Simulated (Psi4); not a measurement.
# PBE/aug-cc-pVDZ run of [SiCl3]+ (SMILES Cl[Si+](Cl)Cl)

Aim: the energy change on altering one bond length of [SiCl3]+ at PBE/aug-cc-pVDZ, from 2 runs. 

The calculation is run with Psi4 1.11.

### 1 The structure to begin with

[SiCl3]+: 4 atoms, total charge +1, spin state singlet. As SMILES, `Cl[Si+](Cl)Cl`. Geometry: relaxed at PBE0-D4/def2-TZVP.

Bond lengths: Cl1–Si2 1.947 Å, Si2–Cl3 1.947 Å, Si2–Cl4 1.947 Å. Angles: Cl1–Si2–Cl3 120.0°, Cl1–Si2–Cl4 120.0°, Cl3–Si2–Cl4 120.0°.

### 2 A single-point energy at PBE/aug-cc-pVDZ

The input, cl3si.xyz:

```xyz
4
Cl3Si
Cl    -1.556000    -0.622300     0.990900
Si     0.000000    -0.000100    -0.000100
Cl     1.772000    -0.669600     0.449500
Cl    -0.216000     1.292000    -1.440300
```

The input, cl3si_ase.py:

```python
import numpy as np
from ase.calculators.psi4 import Psi4
from ase.io import read

a = read('cl3si.xyz')
calc = Psi4(atoms=a, method='pbe', basis='aug-cc-pVDZ', memory='2200MB', num_threads=1, charge=1, multiplicity=1, label='calc')
calc.psi4.set_options({'puream': True, 'e_convergence': 1e-09, 'd_convergence': 1e-08, 'scf_type': 'pk', 'dft_radial_points': 99, 'dft_spherical_points': 590})
a.calc = calc

print(f'energy: {a.get_potential_energy():.6f} eV')
```

The run is started by

```sh
$ python cl3si_ase.py
```

calc.dat:

```text
[...]
  Running in c1 symmetry.
[...]
  Nuclear repulsion =  330.127150927455659
[...]
  Multiplicity = 1
[...]
  Nalpha       = 32
  Nbeta        = 32
[...]
    Number of basis functions: 108
[...]
   @RKS iter   1: -1669.16904731807108    5.98248e-01   2.48649e-03 ADIIS/DIIS
[...]
   @RKS iter   9: -1669.20607406703971   -1.59162e-12   4.01019e-09 DIIS
[...]
    Orbital Energies [Eh]
    ---------------------
    Doubly Occupied:
       1A   -100.937887     2A   -100.937887     3A   -100.937884
       4A    -65.804741     5A     -9.438164     6A     -9.438140
       7A     -9.438138     8A     -7.260895     9A     -7.260893
      10A     -7.260891    11A     -7.253508    12A     -7.253508
      13A     -7.253505    14A     -7.251385    15A     -7.251384
      16A     -7.251380    17A     -5.424740    18A     -3.839319
      19A     -3.835284    20A     -3.835284    21A     -1.046981
      22A     -1.009509    23A     -1.009506    24A     -0.722061
      25A     -0.632467    26A     -0.632464    27A     -0.584521
      28A     -0.548851    29A     -0.548850    30A     -0.540263
      31A     -0.540261    32A     -0.516096
[...]
  @RKS Final Energy: -1669.20607406703971
   => Energetics <=
    Nuclear Repulsion Energy =            330.1271509274556593
    One-Electron Energy =               -2949.5842267722182442
    Two-Electron Energy =                1054.9942369928010066
    DFT Exchange-Correlation Energy =    -104.7432352150782009
    Empirical Dispersion Energy =           0.0000000000000000
    VV10 Nonlocal Energy =                  0.0000000000000000
    Total Energy =                      -1669.2060740670397081
[...]
 Multipole Moments:
 ------------------------------------------------------------------------------------
     Multipole            Electronic (a.u.)      Nuclear  (a.u.)        Total (a.u.)
 ------------------------------------------------------------------------------------
 L = 1.  Multiply by 2.5417464519 to convert [e a0] to [Debye]
 Dipole X            :          0.0000180            0.0000000            0.0000180
 Dipole Y            :         -0.0000483           -0.0000794           -0.0001277
 Dipole Z            :         -0.0000614           -0.0000794           -0.0001408
 Magnitude           :                                                    0.0001909
[...]
```

The script printed:

```text
energy: -45421.410836 eV
```

Run time: 20 s. Hardware: 1 thread of Intel Xeon 6975P-C (Granite Rapids), shared host; peak memory 0.91 GiB.

### 3 The distorted shape: energy and forces at PBE/aug-cc-pVDZ

The input, cl3si.py:

```python
import psi4

psi4.set_memory(2200000000)
psi4.set_num_threads(1)
psi4.set_output_file('cl3si.out', False)

m = psi4.geometry("""
1 1
Cl    -1.523602    -0.816105     1.206918
Si     0.032398    -0.193905     0.215918
Cl     1.804398    -0.863405     0.665518
Cl    -0.216000     1.292000    -1.440300
symmetry c1
no_reorient
no_com
""")

psi4.set_options({
    'reference': 'rks',
    'puream': True,
    'e_convergence': 1e-09,
    'd_convergence': 1e-08,
    'scf_type': 'pk',
    'dft_radial_points': 99,
    'dft_spherical_points': 590,
})

energy_value, wavefunction = psi4.gradient("pbe/aug-cc-pVDZ", return_wfn=True)
psi4.oeprop(wavefunction, "QUADRUPOLE", "LOWDIN_CHARGES", "MAYER_INDICES")
print('gradient / Eh bohr^-1')
print(energy_value.np.round(6))
print(f'energy = {wavefunction.energy():.10f} Eh')
```

The run is started by

```sh
$ python cl3si.py
```

cl3si.out (excerpt; [...] marks lines left out):

```text
[...]
  Running in c1 symmetry.
[...]
  Nuclear repulsion =  315.293458268249083
[...]
  Multiplicity = 1
[...]
  Nalpha       = 32
  Nbeta        = 32
[...]
    Number of basis functions: 108
[...]
   @RKS iter   1: -1669.15401270209145    4.19018e-01   2.38705e-03 DIIS/ADIIS
[...]
   @RKS iter  10: -1669.18976564872059   -2.61480e-11   3.36182e-09 DIIS
[...]
  @RKS Final Energy: -1669.18976564872059
   => Energetics <=
    Nuclear Repulsion Energy =            315.2934582682490827
    One-Electron Energy =               -2920.0217286130332468
    Two-Electron Energy =                1040.1897787772008996
    DFT Exchange-Correlation Energy =    -104.6512740811375011
    Empirical Dispersion Energy =           0.0000000000000000
    VV10 Nonlocal Energy =                  0.0000000000000000
    Total Energy =                      -1669.1897656487205950
[...]
  -Total Gradient:
     Atom            X                  Y                   Z
    ------   -----------------  -----------------  -----------------
       1        0.020086443890     0.005976461004    -0.010432130676
       2        0.009079356928    -0.054320803661     0.060536367026
       3       -0.022182768760     0.006575704483    -0.003554025293
       4       -0.006982604840     0.041766280012    -0.046547569405
[...]
 Multipole Moments:
 ------------------------------------------------------------------------------------
     Multipole            Electronic (a.u.)      Nuclear  (a.u.)        Total (a.u.)
 ------------------------------------------------------------------------------------
 L = 1.  Multiply by 2.5417464519 to convert [e a0] to [Debye]
 Dipole X            :         -2.8407944            2.9387207            0.0979263
 Dipole Y            :         16.9930622          -17.5788749           -0.5858127
 Dipole Z            :        -18.9421382           19.5948801            0.6527419
 Magnitude           :                                                    0.8825180
 L = 2.  Multiply by 1.3450342976 to convert [e a0^2] to [Debye ang]
 Quadrupole XX       :       -369.2256877          341.4670230          -27.7586647
 Quadrupole XY       :         35.8649007          -36.3491320           -0.4842312
[...]
```

Standard output:

```text
gradient / Eh bohr^-1
[[ 0.020086  0.005976 -0.010432]
 [ 0.009079 -0.054321  0.060536]
 [-0.022183  0.006576 -0.003554]
 [-0.006983  0.041766 -0.046548]]
energy = -1669.1897656487 Eh
```

Run time: 59 s. Hardware: 1 thread of Intel Xeon 6975P-C (Granite Rapids), shared host; peak memory 0.86 GiB.

### 4 Outcome

At PBE/aug-cc-pVDZ:

| quantity | value |
| --- | --- |
| first shape: total energy | -1669.20607 Eh |
| first shape: HOMO energy | -14.04 eV |
| first shape: LUMO energy | -9.20 eV |
| first shape: HOMO–LUMO gap | 4.84 eV |
| distorted shape: total energy | -1669.18977 Eh |
| distorted shape: HOMO energy | -13.57 eV |
| distorted shape: LUMO energy | -9.80 eV |
| distorted shape: HOMO–LUMO gap | 3.78 eV |
| distorted shape: largest force on an atom | 4.208 eV/Å |
| energy change with the Si2–Cl4 bond stretched from 1.947 to 2.239 Å | 0.444 eV |

What this shows: With the Si2–Cl4 bond stretched from 1.947 to 2.239 Å the energy rises by 0.44 eV (42.8 kJ/mol). The first shape isn't relaxed at this level, so the change isn't measured from a minimum.
